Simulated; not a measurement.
# LiB: the cost of one run

Program: an electronic-structure code. Level of theory: DFT PBE, scalar-relativistic, plane waves, PAW. These are calculated values, not measurements.

### 1 The system as given

Symmetry: Fmmm, No. 69, orthorhombic system. Conventional cell: a = 4.045 Å, b = 4.302 Å, c = 4.591 Å, α = 90.00°, β = 90.00°, γ = 90.00°. Li (site symmetry mmm) has 6 B at 2.02 to 2.30 Å as nearest neighbours. B (site symmetry mmm) is surrounded by 6 Li at 2.02 to 2.30 Å.

As a file:

```xyz
2
Lattice="0.0000 2.1509 2.2956 2.0223 0.0000 2.2956 2.0223 2.1509 0.0000" Properties=species:S:1:pos:R:3 pbc="T T T"
Li    0.0000    0.0000    0.0000
B     2.0223    2.1509    2.2956
```

Recipe of the guess: species swapped into a database cell of HCl (Fmmm, No. 69), with Li on the H sites and B on the Cl sites. Lengths come from tabulated atomic sizes and are only a guess.

### 2 Probe: one point on a coarse mesh

File input.yaml:

```yaml
crystal:
  lattice:
    - [0.0, 2.15091453, 2.29564902]
    - [2.02226182, 0.0, 2.29564902]
    - [2.02226182, 2.15091453, 0.0]
  atoms:
    - { symbol: Li, position: [0.0, 0.0, 0.0] }
    - { symbol: B, position: [0.5, 0.5, 0.5] }
basis:
  ecutwfc: 420
kpoints:
  mp_grid: { grid: [8, 8, 8] }
hamiltonian:
  xc: pbe
scf:
  occupations: { method: gaussian, width: 0.1 }
  lower_state_search: "off"
output:
  forces: true
  stress: true
  eigenvalues: true
```

Command:

```
$ dft run input.yaml --threads 1 --pin off --max-ram 2048MiB --backend cpu --events-out ev --progress --plain --runs-dir out
```

**Question.** How long does this run take on 1 thread of Arm Neoverse V1, shared host, and how much memory does it need?

About 1.2 s, with a peak of 0.27 GiB.
